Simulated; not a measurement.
**Al4In: a trial structure relaxed**

The task: take a trial cell of Al4In to zero force and stress.

Computed with an electronic-structure code (DFT PBE, scalar-relativistic, plane waves, PAW, unless a step's input says otherwise).

## 1. The system as given

The structure is cubic, space group Pm-3m (No. 221). Conventional cell: a = 5.398 Å, b = 5.398 Å, c = 5.398 Å, α = 90.00°, β = 90.00°, γ = 90.00°. Around Al (site symmetry 4/mmm) lie 2 In at 2.70 Å. Al (site symmetry m-3m) is surrounded by 12 Al at 3.82 Å. Around In (site symmetry m-3m) lie 6 Al at 2.70 Å.

Structure file:

```
CELL_PARAMETERS angstrom
5.39815 0.00000 0.00000
0.00000 5.39815 0.00000
0.00000 0.00000 5.39815
ATOMIC_POSITIONS crystal
Al 0.00000 0.50000 0.50000
Al 0.50000 0.00000 0.50000
Al 0.50000 0.50000 0.00000
Al 0.00000 0.00000 0.00000
In 0.50000 0.50000 0.50000
```

Recipe of the guess: random cell by space group and Wyckoff sites (Pm-3m, No. 221). Its size is a rough estimate.

## 2. The guess as it stands, on a coarse mesh

The input, input.yaml:

```yaml
crystal:
  lattice:
    - [5.39815313, 0.0, 0.0]
    - [0.0, 5.39815313, 0.0]
    - [0.0, 0.0, 5.39815313]
  atoms:
    - { symbol: Al, position: [0.0, 0.5, 0.5] }
    - { symbol: Al, position: [0.5, 0.0, 0.5] }
    - { symbol: Al, position: [0.5, 0.5, 0.0] }
    - { symbol: Al, position: [0.0, 0.0, 0.0] }
    - { symbol: In, position: [0.5, 0.5, 0.5] }
basis:
  ecutwfc: 420
kpoints:
  mp_grid: { grid: [4, 4, 4] }
hamiltonian:
  xc: pbe
scf:
  occupations: { method: gaussian, width: 0.1 }
  lower_state_search: "off"
output:
  forces: true
  stress: true
  eigenvalues: true
```

Launch:

```bash
dft run input.yaml --threads 1 --pin off --max-ram 2560MiB --backend cpu --events-out ev --progress --plain --runs-dir out
```

What it wrote, cut to the lines that bear on the results:

```text
[...]
SCF converged after 6 iterations
Free energy (F): -7742.828827 eV
[...]
E sigma→0 (E₀):  -7742.812056 eV
Entropy (-TS):   -0.033541 eV (-6.708 meV/atom)
Fermi energy:    3.892311 eV
[...]
--- Forces (eV/Å), atoms counted from 1 ---
  atom   1  Al    -0.00000000     0.00000000     0.00000000
  atom   2  Al    -0.00000000     0.00000000     0.00000000
  atom   3  Al     0.00000000    -0.00000000     0.00000000
  atom   4  Al    -0.00000000     0.00000000     0.00000000
  atom   5  In     0.00000000     0.00000000     0.00000000
[...]
--- Stress (GPa, compression-positive) ---
       -2.700384       0.000000       0.000000
        0.000000      -2.700384       0.000000
        0.000000       0.000000      -2.700384
  P = ⅓ Tr σ = -2.7004 GPa (-27.004 kbar)
--- Band table (eV; the first three rows and the last of 10) ---
  k-point 0: bands = ["-11.3549", "-11.3549", "-11.1908", "-11.1908", "-11.1908", "-4.8563", "-0.1083", "0.8989", "0.8989", "1.0041", "1.0041", "1.0041", "4.7986", "5.0327", "5.0327", "5.0327", "6.1893", "6.1893"]
[...]
```

Run time: 2.1 s. Hardware: 1 thread of Intel Xeon Platinum 8375C at 2.90GHz (Ice Lake), shared host; peak memory 0.39 GiB.

The probe gives pressure -2.7 GPa, largest force 0.00 eV/Å, gap on this mesh none (metal). A guess like this is first relaxed loosely on the coarse mesh.

## 3. A loose first relaxation

Edit input.yaml of step 2 so:

```diff
@@ -24 +24,6 @@
   eigenvalues: true
+relax:
+  adjacent_minimum: "off"
+  f_tol: 0.04
+  max_steps: 70
+  cell: { stress_tol: 0.4 }
```

Launch:

```bash
dft run input.yaml --threads 1 --pin off --max-ram 2560MiB --backend cpu --events-out ev --progress --plain --runs-dir out
```

What it wrote:

```text
Warning: RAYON_NUM_THREADS=1 ignored (pool sized by the plan → 1); use --threads N
Engine: dft, x86_64-unknown-linux-gnu
Pseudopotentials: kind: paw
Pseudopotential: Al, paw, valence charge 3, recommended cutoff 420 eV (normal), Al.paw
Pseudopotential: In, paw, valence charge 13, recommended cutoff 420 eV (normal), In.paw
Functional definition: PBE
  parameter kappa = 0.804
  parameter beta = 0.06672455060314922
  exchange = pbe_x(kappa = kappa, mu = beta*pi^2/3)
  correlation = pbe_c(beta = beta)
Crystal: 5 atoms, lattice volume = 157.302 Å³
Basis set: ecut = 420 eV, 3071 PW (Γ), exchange–correlation on 80×80×80 points (8 copies of the dense FFT grid, shifted against one another)
Bands: 18, of which v1, the nominal top of the filled ones, is band 13 counted from 1 (12 counted from 0)
Symmetry: 48 space group operations
Space group: Pm-3m (ITA 221), of the structure as read, at distance tolerance 5.4e-5 Å
k-points: 10 of 64
Non-local potential: Al, projectors of the file, l = 0: 2, l = 1: 2, l = 2: 1
Non-local potential: In, projectors of the file, l = 0: 2, l = 1: 2, l = 2: 2, l = 3: 2
PAW form: soft (Blöchl's): semilocal exchange-correlation on the pseudo side does not see the compensation charge
PAW one-centre angular grid: Al, 110 points (default); XC on 64 Gauss nodes
PAW one-centre angular grid: In, 590 points (default); XC on 64 Gauss nodes
Initial density: superposition of atomic densities (neutral atoms: chi_scale 0, normalization atom), corrected by the library's trained network
Initial wavefunctions: pseudopotential atomic-orbital guess
Functional: x = pbe(κ = 0.804, μ = 0.2195149727645171), c = pbe(β = 0.06672455060314922)
SCF iter   1: F=—  HF=-7742.834875 eV  |F-HF|=—  |Δ(HF+E_count)|=         —  Δρ=2.23e-3  dr2=3.04e-2  ethr=1.77e-3  ⟨swp⟩=7.1  Hψ=1076  notcnv=0
preconditioner: auto → Kerker (q_TF=auto, 2.008 Å⁻¹)  [metal: Δε(μ)=0.041 eV  Ē_g=5.081 eV  σ=0.100 eV  W_gap=0.22  n_scr=18 (ndim 8)  ℏωp=11.5 eV  f_vac=0.000  D(μ)=7.15/eV (n_scr^D=80)]
SCF iter   2: F=—  HF=-7742.830327 eV  |F-HF|=—  |Δ(HF+E_count)|=   4.55e-3  Δρ=1.26e-3  dr2=9.31e-3  ethr=1.22e-4  ⟨swp⟩=1.1  Hψ=261  notcnv=0
SCF iter   3: F=—  HF=-7742.828930 eV  |F-HF|=—  |Δ(HF+E_count)|=   1.40e-3  Δρ=4.20e-4  dr2=1.83e-4  ethr=3.72e-5  ⟨swp⟩=2.4  Hψ=246  notcnv=0
SCF iter   4: F=—  HF=-7742.828854 eV  |F-HF|=—  |Δ(HF+E_count)|=   7.67e-5  Δρ=1.10e-4  dr2=2.63e-5  ethr=7.31e-7  ⟨swp⟩=2.1  Hψ=239  notcnv=0
SCF iter   5: F=—  HF=-7742.828828 eV  |F-HF|=—  |Δ(HF+E_count)|=   2.62e-5  Δρ=4.48e-5  dr2=3.04e-6  ethr=1.05e-7  ⟨swp⟩=2.0  Hψ=298  notcnv=0
SCF iter   6: F=-7742.828827 eV  HF=-7742.828827 eV  |F-HF|=1.13e-8  |Δ(HF+E_count)|=   6.76e-7  Δρ=4.85e-6  dr2=6.53e-8  ethr=4.00e-10  ⟨swp⟩=7.0  Hψ=1121  notcnv=0
SCF 1 converged in 6 iterations: F = -7742.828827 eV  dr2 = 6.53e-8
relax step   1: F+E_penalty+E_count = -7742.82882686 eV  Δ(F+E_penalty+E_count) = +0.000e0 eV  max|allowed force component| = 5.110e-29 eV/Å  Δτ_max = 0.0000 Å  P = -2.700 GPa  Ω = 157.302 Å³  (6 SCF iters, dr2 threshold 1.00e-7 eV, accepted)
Crystal: 5 atoms, lattice volume = 147.104 Å³
Basis set: ecut = 420 eV, 2897 PW (Γ), exchange–correlation on 80×80×80 points (8 copies of the dense FFT grid, shifted against one another)
Initial density: handed on by an earlier stage of this run
Initial wavefunctions: those handed on with the density
iter 1 solved again at ethr=2.64e-5 eV; its pass at ethr=3.10e-3 eV (dr2=6.61e-3 eV) is discarded
SCF iter   1: F=—  HF=-7742.973938 eV  |F-HF|=—  |Δ(HF+E_count)|=         —  Δρ=1.73e-3  dr2=7.32e-3  ethr=2.64e-5  ⟨swp⟩=1.8  Hψ=1250  notcnv=0
preconditioner: auto → Kerker (q_TF=auto, 2.031 Å⁻¹)  [metal: Δε(μ)=0.037 eV  Ē_g=5.301 eV  σ=0.100 eV  W_gap=0.21  n_scr=18 (ndim 8)  ℏωp=11.9 eV  f_vac=0.000  D(μ)=6.68/eV (n_scr^D=56)]
SCF iter   2: F=—  HF=-7742.972558 eV  |F-HF|=—  |Δ(HF+E_count)|=   1.38e-3  Δρ=1.02e-3  dr2=2.47e-3  ethr=2.64e-5  ⟨swp⟩=1.2  Hψ=207  notcnv=0
SCF iter   3: F=—  HF=-7742.971911 eV  |F-HF|=—  |Δ(HF+E_count)|=   6.47e-4  Δρ=2.12e-4  dr2=9.85e-5  ethr=9.86e-6  ⟨swp⟩=1.8  Hψ=216  notcnv=0
SCF iter   4: F=—  HF=-7742.971815 eV  |F-HF|=—  |Δ(HF+E_count)|=   9.63e-5  Δρ=5.22e-5  dr2=5.13e-6  ethr=3.94e-7  ⟨swp⟩=2.8  Hψ=311  notcnv=0
SCF iter   5: F=-7742.971815 eV  HF=-7742.971815 eV  |F-HF|=3.97e-8  |Δ(HF+E_count)|=   2.47e-8  Δρ=9.49e-6  dr2=1.72e-7  ethr=2.00e-9  ⟨swp⟩=7.3  Hψ=984  notcnv=0
SCF 2 converged in 5 iterations: F = -7742.971815 eV  dr2 = 1.72e-7
relax step   2: F+E_penalty+E_count = -7742.97181460 eV  Δ(F+E_penalty+E_count) = -1.430e-1 eV  max|allowed force component| = 6.804e-29 eV/Å  Δτ_max = 0.0000 Å  P = -1.688 GPa  Ω = 147.104 Å³  energy of the carried Pulay correction = +1.393e-3 eV  (5 SCF iters, dr2 threshold 5.00e-7 eV, accepted)
Crystal: 5 atoms, lattice volume = 132.772 Å³
Basis set: ecut = 420 eV, 2553 PW (Γ), exchange–correlation on 80×80×80 points (8 copies of the dense FFT grid, shifted against one another)
iter 1 solved again at ethr=3.68e-5 eV; its pass at ethr=3.10e-3 eV (dr2=9.20e-3 eV) is discarded
SCF iter   1: F=—  HF=-7743.018051 eV  |F-HF|=—  |Δ(HF+E_count)|=         —  Δρ=2.76e-3  dr2=1.06e-2  ethr=3.68e-5  ⟨swp⟩=2.6  Hψ=1343  notcnv=0
preconditioner: auto → Resta (q_TF=auto, 2.066 Å⁻¹)  ε∞=3.5  [insulator: Δε(μ)=0.150 eV  Ē_g=10.210 eV  σ=0.100 eV  W_gap=0.68  n_scr=18 (ndim 8)  ℏωp=16.1 eV  f_vac=0.000  D(μ)=2.51/eV (n_scr^D=18)  ε∞_Penn≈3.5]
SCF iter   2: F=—  HF=-7743.015312 eV  |F-HF|=—  |Δ(HF+E_count)|=   2.74e-3  Δρ=1.41e-3  dr2=2.86e-3  ethr=3.68e-5  ⟨swp⟩=2.1  Hψ=229  notcnv=0
SCF iter   3: F=—  HF=-7743.014507 eV  |F-HF|=—  |Δ(HF+E_count)|=   8.05e-4  Δρ=3.16e-4  dr2=1.63e-4  ethr=1.14e-5  ⟨swp⟩=1.0  Hψ=180  notcnv=0
SCF iter   4: F=—  HF=-7743.014374 eV  |F-HF|=—  |Δ(HF+E_count)|=   1.33e-4  Δρ=5.06e-5  dr2=2.71e-6  ethr=6.52e-7  ⟨swp⟩=2.3  Hψ=274  notcnv=0
SCF iter   5: F=-7743.014374 eV  HF=-7743.014374 eV  |F-HF|=5.60e-8  |Δ(HF+E_count)|=   2.40e-8  Δρ=6.53e-6  dr2=1.12e-7  ethr=2.00e-9  ⟨swp⟩=6.9  Hψ=965  notcnv=0
SCF 3 converged in 5 iterations: F = -7743.014374 eV  dr2 = 1.12e-7
relax step   3: F+E_penalty+E_count = -7743.01437416 eV  Δ(F+E_penalty+E_count) = -4.256e-2 eV  max|allowed force component| = 2.679e-29 eV/Å  Δτ_max = 0.0000 Å  P = +1.222 GPa  Ω = 132.772 Å³  energy of the carried Pulay correction = +3.517e-3 eV  (5 SCF iters, dr2 threshold 5.00e-7 eV, accepted)
Crystal: 5 atoms, lattice volume = 137.520 Å³
Basis set: ecut = 420 eV, 2721 PW (Γ), exchange–correlation on 80×80×80 points (8 copies of the dense FFT grid, shifted against one another)
iter 1 solved again at ethr=5.53e-6 eV; its pass at ethr=3.10e-3 eV (dr2=1.38e-3 eV) is discarded
SCF iter   1: F=—  HF=-7743.030936 eV  |F-HF|=—  |Δ(HF+E_count)|=         —  Δρ=9.89e-4  dr2=1.57e-3  ethr=5.53e-6  ⟨swp⟩=2.7  Hψ=1330  notcnv=0
preconditioner: auto → Resta (q_TF=auto, 2.053 Å⁻¹)  ε∞=3.4  [insulator: Δε(μ)=0.111 eV  Ē_g=10.136 eV  σ=0.100 eV  W_gap=0.56  n_scr=18 (ndim 8)  ℏωp=15.8 eV  f_vac=0.000  D(μ)=3.55/eV (n_scr^D=26)  ε∞_Penn≈3.4]
SCF iter   2: F=—  HF=-7743.030511 eV  |F-HF|=—  |Δ(HF+E_count)|=   4.24e-4  Δρ=4.92e-4  dr2=3.80e-4  ethr=5.53e-6  ⟨swp⟩=2.4  Hψ=261  notcnv=0
SCF iter   3: F=—  HF=-7743.030320 eV  |F-HF|=—  |Δ(HF+E_count)|=   1.91e-4  Δρ=1.03e-4  dr2=1.73e-5  ethr=1.52e-6  ⟨swp⟩=1.6  Hψ=220  notcnv=0
SCF iter   4: F=—  HF=-7743.030316 eV  |F-HF|=—  |Δ(HF+E_count)|=   4.02e-6  Δρ=2.29e-5  dr2=5.41e-7  ethr=6.92e-8  ⟨swp⟩=2.3  Hψ=251  notcnv=0
SCF iter   5: F=-7743.030316 eV  HF=-7743.030316 eV  |F-HF|=1.84e-9  |Δ(HF+E_count)|=   3.06e-8  Δρ=4.28e-6  dr2=2.76e-8  ethr=2.00e-9  ⟨swp⟩=6.6  Hψ=862  notcnv=0
SCF 4 converged in 5 iterations: F = -7743.030316 eV  dr2 = 2.76e-8
relax step   4: F+E_penalty+E_count = -7743.03031627 eV  Δ(F+E_penalty+E_count) = -1.594e-2 eV  max|allowed force component| = 2.013e-29 eV/Å  Δτ_max = 0.0000 Å  P = -0.043 GPa  Ω = 137.520 Å³  energy of the carried Pulay correction = +2.791e-3 eV  (5 SCF iters, dr2 threshold 5.00e-7 eV, accepted)
Basis set: ecut = 420 eV, 2721 PW (Γ), exchange–correlation on 72×72×72 points (8 copies of the dense FFT grid, shifted against one another)
Initial wavefunctions: pseudopotential atomic-orbital guess (no wavefunctions were taken with the density)
iter 1 solved again at ethr=1.88e-7 eV; its pass at ethr=3.10e-3 eV (dr2=4.70e-5 eV) is discarded
SCF iter   1: F=—  HF=-7743.028419 eV  |F-HF|=—  |Δ(HF+E_count)|=         —  Δρ=1.02e-4  dr2=2.40e-6  ethr=1.88e-7  ⟨swp⟩=3.3  Hψ=1578  notcnv=0
preconditioner: auto → Resta (q_TF=auto, 2.053 Å⁻¹)  ε∞=3.4  [insulator: Δε(μ)=0.109 eV  Ē_g=10.126 eV  σ=0.100 eV  W_gap=0.55  n_scr=18 (ndim 8)  ℏωp=15.8 eV  f_vac=0.000  D(μ)=3.60/eV (n_scr^D=26)  ε∞_Penn≈3.4]
SCF iter   2: F=—  HF=-7743.028569 eV  |F-HF|=—  |Δ(HF+E_count)|=   1.51e-4  Δρ=4.89e-5  dr2=5.77e-7  ethr=9.61e-9  ⟨swp⟩=2.3  Hψ=299  notcnv=0
SCF iter   3: F=—  HF=-7743.028570 eV  |F-HF|=—  |Δ(HF+E_count)|=   1.26e-6  Δρ=1.07e-5  dr2=3.04e-8  ethr=2.31e-9  ⟨swp⟩=2.9  Hψ=338  notcnv=0
SCF iter   4: F=-7743.028571 eV  HF=-7743.028571 eV  |F-HF|=5.09e-11  |Δ(HF+E_count)|=   6.37e-8  Δρ=7.29e-7  dr2=5.28e-10  ethr=1.28e-11  ⟨swp⟩=4.1  Hψ=873  notcnv=0
SCF 5 converged in 4 iterations: F = -7743.028571 eV  dr2 = 5.28e-10
relax step   5: F+E_penalty+E_count = -7743.02857053 eV  Δ(F+E_penalty+E_count) = +1.746e-3 eV  max|allowed force component| = 3.321e-30 eV/Å  Δτ_max = 0.0000 Å  P = -0.057 GPa  Ω = 137.520 Å³  stress off target by 5.72e-2 GPa  SCF on the basis re-selected at this cell (its energy is not comparable with the rows above)  (4 SCF iters)
basis re-selected at this cell: Δ(F+E_penalty+E_count) = +1.746e-3 eV, ΔP = -0.014 GPa vs the last step (what re-selecting the basis moved, of the pressure what is left beyond the Pulay correction that the steps carried, after the strain that the cell walked since its last selection, with what the two solves' SCF thresholds leave and, on support functions, any second-order correction that the steps lacked; it is no measure of the basis error at this ecutwfc). The dense FFT grid was sized anew with the basis: this SCF ran on 36×36×36 points, the steps before it on 40×40×40, so part of this shift can come from that change (see relax.cell in the input reference). This SCF's stress stands 5.72e-2 GPa from its target on what of the cell is left free (relax.cell.stress_tol is 4.00e-1 GPa) and its largest allowed force component is 3.32e-30 eV/Å (relax.f_tol is 4.00e-2 eV/Å): within both
SCF converged after 4 iterations
Free energy (F): -7743.028571 eV
Harris-Foulkes:  -7743.028571 eV  (|F-HF|=5.09e-11)
Internal energy: -7743.010558 eV  (E = F + TS)
E sigma→0 (E₀):  -7743.019564 eV
Entropy (-TS):   -0.018013 eV (-3.603 meV/atom)
Fermi energy:    4.969746 eV
--- Per-component energies (eV) ---
  E_band       = -89.889220
  E_kinetic    = 318.418064
  E_local      = -1832.104076  (includes V_loc(G=0)·N_el)
  E_nonlocal   = 409.429986
  E_hartree    = 766.789882
  E_xc         = -366.610376
  E_vxc        = -204.881331  (∫ρ·V_xc dr)
  E_paw        = -6021.297988  (= ΣΔE_a)
  E_vpaw       = -314.331145  (= ΣTr[D̂ρ^β])
  E_aug_tail   = 0.000017  (compensation charges beyond the density's cutoff)
  E_ewald      = -1017.636067
  E_smearing   = -0.018013  (= −TS)
  E_closure    = -0.000000  (closes the sum)
  Σ components = -7743.028571   (vs F -7743.028571, Δ=0.00e0)
--- Forces (eV/Å), atoms counted from 1 ---
  atom   1  Al     0.00000000     0.00000000     0.00000000
  atom   2  Al     0.00000000     0.00000000    -0.00000000
  atom   3  Al     0.00000000    -0.00000000    -0.00000000
  atom   4  Al    -0.00000000    -0.00000000    -0.00000000
  atom   5  In     0.00000000     0.00000000     0.00000000
  max |Σ_I F_I| component: 4.72e-30 eV/Å
--- Stress (GPa, compression-positive) ---
       -0.057231       0.000000       0.000000
        0.000000      -0.057231       0.000000
        0.000000       0.000000      -0.057231
  P = ⅓ Tr σ = -0.0572 GPa (-0.572 kbar)
--- Band table (eV; the first three rows and the last of 10) ---
  k-point 0: bands = ["-10.6692", "-10.6692", "-10.4400", "-10.4400", "-10.4400", "-4.5422", "0.9009", "1.6269", "1.6269", "1.6269", "2.0838", "2.0838", "6.1991", "6.1991", "6.1991", "6.6608", "7.3879", "7.3879"]
  k-point 1: bands = ["-10.6689", "-10.6579", "-10.4411", "-10.4411", "-10.4399", "-4.2877", "-0.6889", "1.5405", "1.8517", "1.8517", "2.2445", "4.0644", "5.0353", "5.3517", "5.3517", "6.2355", "7.1989", "7.1989"]
  k-point 2: bands = ["-10.6687", "-10.6466", "-10.4423", "-10.4423", "-10.4398", "-3.9068", "-1.7525", "2.0847", "2.1602", "2.1602", "2.4439", "3.0995", "4.5360", "4.5360", "5.4874", "7.5866", "7.5866", "7.8402"]
  k-point 9: bands = ["-10.6341", "-10.6341", "-10.4447", "-10.4447", "-10.4447", "-2.6182", "-0.5943", "-0.5943", "-0.5943", "1.1101", "2.4357", "2.4357", "2.4357", "9.2307", "9.2307", "9.8053", "9.8053", "9.8053"]
--- Relaxed structure (4 steps of the walk, 4 accepted, 1 SCFs on fresh bases) ---
  F+E_penalty+E_count = -7743.02857053 eV   max|allowed force component| = 3.321e-30 eV/Å   (the final SCF, on the basis selected at the relaxed cell)
  cell:  # Å, volume = 137.5202 Å³
    - [5.16165322605112, 3.75556339155511e-33, -2.5679065925163148e-34]
    - [3.75556339155511e-33, 5.16165322605112, 0.0]
    - [-2.5679065925163148e-34, 7.703719777548943e-34, 5.16165322605112]
  atoms:
    - { symbol: Al, position: [-2.3785047683587705e-36, 0.5, 0.5] }
    - { symbol: Al, position: [0.5, -7.432827413844153e-38, 0.5] }
    - { symbol: Al, position: [0.5, 0.5, -1.0405958363892447e-36] }
    - { symbol: Al, position: [6.540888116031404e-36, -8.176110150685309e-37, 4.4596964423789686e-37] }
    - { symbol: In, position: [0.5, 0.5, 0.5] }
```

Run time: 9.8 s. Hardware: 1 thread of Intel Xeon Platinum 8375C at 2.90GHz (Ice Lake), shared host; peak memory 0.44 GiB.

The steps of the relaxation:

| step | E - E(step 1) (eV/cell) | largest force component (eV/Å) | pressure (GPa) | volume (Å³) |
| --- | --- | --- | --- | --- |
| 1 | 0.0000 | 0.0000 | -2.70 | 157.30 |
| 2 | -0.1430 | 0.0000 | -1.69 | 147.10 |
| 3 | -0.1855 | 0.0000 | 1.22 | 132.77 |
| 4 | -0.2015 | 0.0000 | -0.04 | 137.52 |
| 5 | -0.1997 | 0.0000 | -0.06 | 137.52 |

Step 1 is the start. Step 5 repeats the geometry before it on a plane-wave basis chosen anew for that cell, so its energy need not be comparable with the rows above.

|  | before | after | change |
| --- | --- | --- | --- |
| a (Å) | 5.398 | 5.162 | -4.4 % |
| b (Å) | 5.398 | 5.162 | -4.4 % |
| c (Å) | 5.398 | 5.162 | -4.4 % |
| volume (Å³/atom) | 31.46 | 27.50 | -12.6 % |
| shortest distance (Å) | 2.699 | 2.581 | -4.4 % |
| space group (0.01 Å) | Pm-3m | Pm-3m | same |

The run keeps the 48 symmetry operations of the start, so it could not have lowered the symmetry.

(Part 1 of 2 ends here.)
